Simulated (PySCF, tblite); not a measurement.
# C₅H₇F₃P₂: geometry, infrared bands and NMR shifts

Aim: predict the infrared bands and NMR shifts of C₅H₇F₃P₂ (`CC#CP(CP)C(F)(F)F`).

Computed with tblite 0.8.0 and PySCF 2.14.0, with density-fitted response routines of our own, on a single molecule in the gas phase. Atoms are numbered from 0 throughout.

**1. The molecule as given**

17 atoms, charge 0, multiplicity 1; geometry from: force field or distance geometry start.

Bonds of the start (Å): C0–C1 1.47, C1–C2 1.19, C2–P3 1.84, P3–C4 1.83, C4–P5 1.87, P3–C6 1.76, C6–F7 1.33, C6–F8 1.33, C6–F9 1.34, C0–H10 1.09, C0–H11 1.09, C0–H12 1.10, C4–H13 1.10, C4–H14 1.10, P5–H15 1.42, P5–H16 1.42.

**2. Geometry optimisation with GFN2-xTB**

What the job is given:

```
{"job": {"kind": "relax", "xc": "GFN2-xTB", "basis": "xTB"}, "charge": 0, "multiplicity": 1}
C      3.321300    -0.052400    -0.134100
C      1.892700    -0.027600     0.227000
C      0.746200    -0.020800     0.545200
P     -1.033400     0.034700     0.998800
C     -1.795000     0.472800    -0.605000
P     -1.627100     2.265700    -1.103700
C     -1.453500    -1.678400     1.043800
F     -1.056300    -2.218500    -0.101400
F     -2.775900    -1.716200     1.192100
F     -0.827700    -2.201600     2.105100
H      3.518900     0.694900    -0.907300
H      3.597300    -1.033900    -0.520300
H      3.938900     0.173100     0.742700
H     -1.373900    -0.135700    -1.424300
H     -2.870900     0.272500    -0.564000
H     -0.228900     2.365100    -0.878900
H     -1.979600     2.818300     0.156000
```

Run with:

```console
$ OMP_NUM_THREADS=1 python probes_run.py task.json out
```

This one command runs all jobs of the session in turn.

What it wrote:

```text
step      E/eV     max force
  0    -909.24192    4.728
  1    -909.42907    6.065
  2    -909.77313    0.836
  3    -909.83423    0.631
  4    -909.87037    0.323
  5    -909.87859    0.197
  6    -909.88474    0.166
  7    -909.88921    0.190
  8    -909.89304    0.134
  9    -909.89493    0.081
 10    -909.89606    0.082
 11    -909.89711    0.077
 12    -909.89810    0.086
 13    -909.89873    0.055
 14    -909.89907    0.049
 15    -909.89936    0.051
 16    -909.89977    0.063
 17    -909.90027    0.065
 18    -909.90076    0.059
 19    -909.90118    0.065
 20    -909.90162    0.060
 21    -909.90216    0.070
 22    -909.90276    0.066
 23    -909.90327    0.057
 24    -909.90362    0.049
 25    -909.90392    0.048
 26    -909.90425    0.054
 27    -909.90461    0.052
 28    -909.90496    0.047
 29    -909.90528    0.042
 30    -909.90564    0.053
 31    -909.90607    0.067
 32    -909.90653    0.075
 33    -909.90693    0.062
 34    -909.90720    0.037
 35    -909.90741    0.041
 36    -909.90766    0.051
 37    -909.90795    0.067
 38    -909.90818    0.054
 39    -909.90830    0.025
 40    -909.90835    0.020
 41    -909.90838    0.016
 42    -909.90841    0.022
 43    -909.90846    0.022
 44    -909.90849    0.015
 45    -909.90852    0.017
 46    -909.90854    0.015
 47    -909.90857    0.015
 48    -909.90859    0.013
 49    -909.90861    0.007
```

Relaxation path: (not every step is listed)

```
step  energy from step 0 (eV)  largest force (eV/Å)
   0                   0.0000                4.7282
   1                  -0.1871                6.0647
   2                  -0.5312                0.8361
   3                  -0.5923                0.6306
   4                  -0.6284                0.3227
   5                  -0.6367                0.1967
   6                  -0.6428                0.1662
   7                  -0.6473                0.1899
   8                  -0.6511                0.1344
  11                  -0.6552                0.0766
  14                  -0.6572                0.0489
  17                  -0.6583                0.0647
  20                  -0.6597                0.0596
  23                  -0.6613                0.0566
  26                  -0.6623                0.0535
  29                  -0.6634                0.0424
  32                  -0.6646                0.0752
  35                  -0.6655                0.0415
  38                  -0.6663                0.0541
  41                  -0.6665                0.0156
  44                  -0.6666                0.0153
  45                  -0.6666                0.0168
  46                  -0.6666                0.0151
  47                  -0.6667                0.0154
  48                  -0.6667                0.0127
  49                  -0.6667                0.0075
```

Close pairs (by a distance rule), those that changed most:

```
  bond  before (Å)  after (Å)  change (Å)
 P3–C6       1.764      1.898      +0.133
 C2–P3       1.837      1.756      -0.081
 C0–C1       1.474      1.440      -0.033
 P3–C4       1.829      1.859      +0.031
P5–H16       1.420      1.397      -0.023
P5–H15       1.420      1.399      -0.021
 C1–C2       1.190      1.206      +0.016
 C6–F7       1.327      1.343      +0.016
```

The next job starts from the end point, and lists it.

**3. Infrared spectrum with GFN2-xTB**

What the job is given:

```
{"job": {"kind": "ir", "xc": "GFN2-xTB", "basis": "xTB"}, "charge": 0, "multiplicity": 1}
C      3.224444    -0.077670    -0.115273
C      1.835409     0.006938     0.255980
C      0.658753     0.044761     0.518254
P     -1.011487     0.211408     1.035058
C     -1.797275     0.524233    -0.620936
P     -1.569159     2.298901    -1.157358
C     -1.349834    -1.655848     1.035975
F     -0.970814    -2.284202    -0.088523
F     -2.662396    -1.900657     1.184359
F     -0.719457    -2.261848     2.050114
H      3.441873     0.650022    -0.896807
H      3.448637    -1.076490    -0.488264
H      3.852505     0.129300     0.750728
H     -1.380224    -0.139730    -1.385916
H     -2.873743     0.333738    -0.544511
H     -0.208631     2.360024    -0.837999
H     -1.925598     2.849151     0.076601
```

What it wrote:

```text
mode    cm-1     km/mol
  1      -2.3      0.01
  2      39.3      0.09
  3      45.0      0.47
  4      61.2      1.37
  5      89.3      1.83
  6     106.1      0.35
  7     174.3     11.95
  8     183.3      8.68
  9     206.8      1.14
 10     244.2      0.81
 11     267.4      2.21
 12     278.4      2.55
 13     321.4      2.22
 14     342.0      4.09
 15     428.1     36.98
 16     469.1      4.30
 17     475.5     17.16
 18     573.9     10.28
 19     654.7     16.39
 20     662.3      6.21
 21     677.8      6.85
 22     740.5     55.91
 23     870.8     15.19
 24     893.2     17.82
 25    1011.8      8.62
 26    1013.4     10.75
 27    1038.8    224.67
 28    1052.4    219.59
 29    1068.8     23.40
 30    1082.4    212.76
 31    1113.5      2.14
 32    1137.8      9.48
 33    1152.3      3.30
 34    1380.8      6.90
 35    1383.6      2.46
 36    1436.5      7.80
 37    1438.3      9.12
 38    2241.0     97.04
 39    2302.3    135.57
 40    2314.4    200.05
 41    2920.4      1.23
 42    2926.5      2.46
 43    3007.7     10.58
 44    3009.4      9.83
 45    3014.6     11.26
```

Which atoms move in the most intense modes:

```
cm⁻¹  km/mol                      atoms
 428    37.0  P3 52 %, F7 18 %, F9 13 %
 740    55.9           C4 61 %, P5 14 %
1039   224.7  C6 68 %, F7 13 %, F8 12 %
1052   219.6           C6 71 %, F9 14 %
1082   212.8           C6 67 %, F9 15 %
2241    97.0         H15 57 %, H16 40 %
2302   135.6         H16 57 %, H15 39 %
2314   200.1           C1 53 %, C2 45 %
```

**4. Chemical shifts: PBE0/pcSseg-1**

Same as in step 3 but for these lines:

```diff
@@ -1,2 +1,2 @@
-{"job": {"kind": "ir", "xc": "GFN2-xTB", "basis": "xTB"}, "charge": 0, "multiplicity": 1}
+{"job": {"kind": "nmr", "xc": "PBE0", "basis": "pcSseg-1"}, "charge": 0, "multiplicity": 1}
 C      3.224444    -0.077670    -0.115273
```

Level: GIAO PBE0/pcSseg-1 NMR shielding, non-relativistic, gas phase.

What it wrote:

```text
coarse grid: 16280 points
cycle   1  E = -1175.8303348633  dE =  1.392e+00  |g| = 9.196e-01  |ddm| = 4.290e+00
cycle   2  E = -1175.6623568209  dE =  1.680e-01  |g| = 1.387e+00  |ddm| = 1.741e+00
cycle   3  E = -1175.9832495942  dE = -3.209e-01  |g| = 8.374e-02  |ddm| = 1.132e+00
cycle   4  E = -1175.9835485069  dE = -2.989e-04  |g| = 7.535e-02  |ddm| = 1.317e-01
cycle   5  E = -1175.9847702002  dE = -1.222e-03  |g| = 2.464e-02  |ddm| = 7.110e-02
cycle   6  E = -1175.9849176440  dE = -1.474e-04  |g| = 4.520e-03  |ddm| = 2.439e-02
cycle   7  E = -1175.9849226811  dE = -5.037e-06  |g| = 1.105e-03  |ddm| = 6.291e-03
final grid: 152312 points
cycle   8  E = -1176.0661341263  dE = -4.900e-05  |g| = 8.967e-03  |ddm| = 4.575e-02
cycle   9  E = -1176.0661222313  dE =  1.189e-05  |g| = 1.180e-02  |ddm| = 1.798e-02
cycle  10  E = -1176.0661524303  dE = -3.020e-05  |g| = 1.210e-03  |ddm| = 1.065e-02
cycle  11  E = -1176.0661527355  dE = -3.051e-07  |g| = 4.798e-04  |ddm| = 1.635e-03
cycle  12  E = -1176.0661527758  dE = -4.033e-08  |g| = 2.550e-04  |ddm| = 5.529e-04
cycle  13  E = -1176.0661527916  dE = -1.578e-08  |g| = 3.686e-05  |ddm| = 2.437e-04
cycle  14  E = -1176.0661527919  dE = -3.183e-10  |g| = 1.228e-05  |ddm| = 6.454e-05
converged SCF energy = -1176.0661527919

GIAO shielding tensors (ppm)
atom      isotropic    diamagn.    paramagn.     s11        s22        s33       span
  0 C      180.900     254.637     -73.738    171.913    172.891    197.896     25.983
  1 C       71.846     272.963    -201.118    -26.720     -7.231    249.488    276.208
  2 C      108.381     274.195    -165.814     18.757     31.384    275.002    256.245
  3 P      364.461     965.911    -601.450    274.356    380.272    438.754    164.398
  4 C      172.965     256.390     -83.425    161.284    173.837    183.774     22.490
  5 P      503.405     964.992    -461.586    436.028    486.387    587.802    151.774
  6 C       47.377     250.610    -203.233     39.909     45.897     56.325     16.416
  7 F      246.277     477.224    -230.947    166.785    239.122    332.923    166.139
  8 F      250.296     471.726    -221.431    165.850    251.679    333.357    167.508
  9 F      242.154     473.238    -231.084    160.147    239.211    327.104    166.958
 10 H       29.500      30.000      -0.501     24.193     28.134     36.172     11.979
 11 H       29.442      30.129      -0.687     24.052     28.018     36.255     12.203
 12 H       29.450      27.174       2.276     24.249     27.522     36.580     12.331
 13 H       29.559      32.578      -3.019     24.174     29.739     34.765     10.591
 14 H       30.166      30.446      -0.280     23.592     29.819     37.086     13.494
 15 H       28.689      30.402      -1.713     22.818     29.532     33.717     10.900
 16 H       29.029      29.516      -0.488     24.338     27.444     35.304     10.966
```

Run time: 42 s. Hardware: 1 thread of Arm Neoverse V1, shared host; peak memory 0.89 GiB.

The references, computed at this level on geometries of the same kind, shield at (ppm): ¹H TMS 31.72, ¹³C TMS 186.9, ¹⁹F CFCl3 170.9, ³¹P H3PO4 318.4. Their shielding less the atom's gives the shift. The references are single molecules in the gas phase. Atoms listed in one row are averaged.

```
        atoms                              environment  σ (ppm)  δ (ppm)  δ scaled to CDCl3
           C6                               CF3 carbon     47.4    139.5              134.3
           C1                            alkyne carbon     71.8    115.1              110.4
           C2                            alkyne carbon    108.4     78.5               74.7
           C4                    sp3 CH2 bonded to 2 P    173.0     14.0               11.7
           C0                propargylic methyl carbon    180.9      6.0                4.0
     H15, H16     hydrogen on a phosphorus bonded to C    28.86     2.86                  –
H10, H11, H12  hydrogen on a propargylic methyl carbon    29.46     2.25               2.23
     H13, H14     hydrogen on an sp3 CH2 bonded to 2 P    29.86     1.85               1.85
           P3                 phosphorus bonded to 3 C    364.5    -46.1                  –
           P5              phosphorus bonded to C, 2 H    503.4   -185.0                  –
   F7, F8, F9                  fluorine of a CF3 group    246.2    -75.3                  –
```

The scaled column applies a straight-line fit of computed shieldings to shifts measured in CDCl3, and one for carbons that bear F (root-mean-square error 0.16 ppm for H, 1.9 ppm for C).

Charges from the same density, by scheme (e):

```
     atoms  Mulliken    IAO  Hirshfeld  ESP fit
        C0     -0.17  -0.44      -0.09    -0.54
        C1     -0.33   0.02      -0.01     0.15
        C2     -0.22  -0.34      -0.15    -0.18
        P3      0.46   0.56       0.17    -0.22
        C4     -0.64  -0.62      -0.16     0.02
        P5      0.12   0.20       0.08    -0.35
        C6      0.63   0.63       0.21     0.69
F7, F8, F9     -0.27  -0.28      -0.10    -0.22
```

Mayer bond orders: C0–C1 1.21, C1–C2 2.76, C2–P3 0.82, P3–C4 0.96, C4–P5 0.96, P3–C6 0.88, C6–F7 0.97, C6–F8 0.97, C6–F9 0.99.

**5. Results**

| quantity | value |
| --- | --- |
| strongest single infrared mode (GFN2-xTB) | 1039 cm⁻¹, 225 km/mol |
| zero-point energy (GFN2-xTB) | 65.5 kcal/mol |
| ¹³C shifts against TMS (PBE0/pcSseg-1) | 139.5, 115.1, 78.5, 14.0, 6.0 ppm |
| ¹H shifts against TMS (PBE0/pcSseg-1) | 2.86, 2.25, 1.85 ppm |
| ³¹P shifts against H3PO4 (PBE0/pcSseg-1) | -46.1, -185.0 ppm |
| ¹⁹F shifts against CFCl3 (PBE0/pcSseg-1) | -75.3 ppm |

Over 49 steps the energy fell by 0.667 eV; of the bonded pairs, P3–C6 changed most, 1.764 to 1.898 Å. The lowest mode is slightly imaginary (2i cm⁻¹), a soft motion within the noise of the Hessian, so the minimum is not strictly shown. The strongest single mode, at 1039 cm⁻¹, moves mainly C6. Unscaled tight-binding wavenumbers are off by several per cent, some by more. Its intensities can rank the bands wrongly. At PBE0/pcSseg-1: Shielding is most anisotropic at C1 (span 276 ppm, paramagnetic term -201 ppm).
